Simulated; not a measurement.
# LiMg: the cost of one run

Program: an electronic-structure code. Level of theory: DFT PBEsol, scalar-relativistic, plane waves, PAW. These are calculated values, not measurements.

1 further run of the same task is left out (it didn't finish).

## (1) The starting structure

The structure is hexagonal, space group P-6m2 (No. 187). Conventional cell: a = 3.108 Å, b = 3.108 Å, c = 5.025 Å, α = 90.00°, β = 90.00°, γ = 120.00°. Around Li (site symmetry -6m2) lie 6 Mg at 3.09 Å and 6 Li at 3.11 Å. Mg (site symmetry -6m2) is surrounded by 6 Li at 3.09 Å and 6 Mg at 3.11 Å.

As a file:

```cif
data_structure
_symmetry_space_group_name_H-M 'P-6m2'
_symmetry_Int_Tables_number 187
_cell_length_a 3.1085
_cell_length_b 3.1085
_cell_length_c 5.0255
_cell_angle_alpha 90.000
_cell_angle_beta 90.000
_cell_angle_gamma 120.000
_cell_volume 42.05
loop_
_atom_site_label
_atom_site_type_symbol
_atom_site_symmetry_multiplicity
_atom_site_Wyckoff_symbol
_atom_site_fract_x
_atom_site_fract_y
_atom_site_fract_z
_atom_site_occupancy
Li1 Li 1 a 0.00000 0.00000 0.00000 1
Mg1 Mg 1 f 0.66667 0.33333 0.50000 1
```

The structure comes from the Materials Project (structure only).

## (2) A distortion that keeps the symmetry

The change: strain xx, yy, zz, yz, xz, xy = +3.3, +3.3, +1.8, +0.0, +0.0, +0.0 %.

input.yaml reads:

```yaml
crystal:
  lattice:
    - [3.2109535957, 0.0, 0.0]
    - [-1.6054767978, 2.7807673842, 0.0]
    - [0.0, 0.0, 5.1157250795]
  atoms:
    - { symbol: Li, position: [0.0, 0.0, 0.0] }
    - { symbol: Mg, position: [0.66666667, 0.33333333, 0.5] }
basis:
  ecutwfc: 420
kpoints:
  mp_grid: { grid: [15, 15, 8] }
hamiltonian:
  xc: pbesol
scf:
  occupations: { method: gaussian, width: 0.1 }
output:
  forces: true
  stress: true
  eigenvalues: true
  populations: true
```

Started as:

```sh
dft run input.yaml --threads 1 --pin off --max-ram 1331MiB --backend cpu --events-out ev --progress --plain --runs-dir out
```

What time and memory should one allow on 1 thread of an x86-64 CPU, shared host?

About 13 s, with a peak of 0.38 GiB.
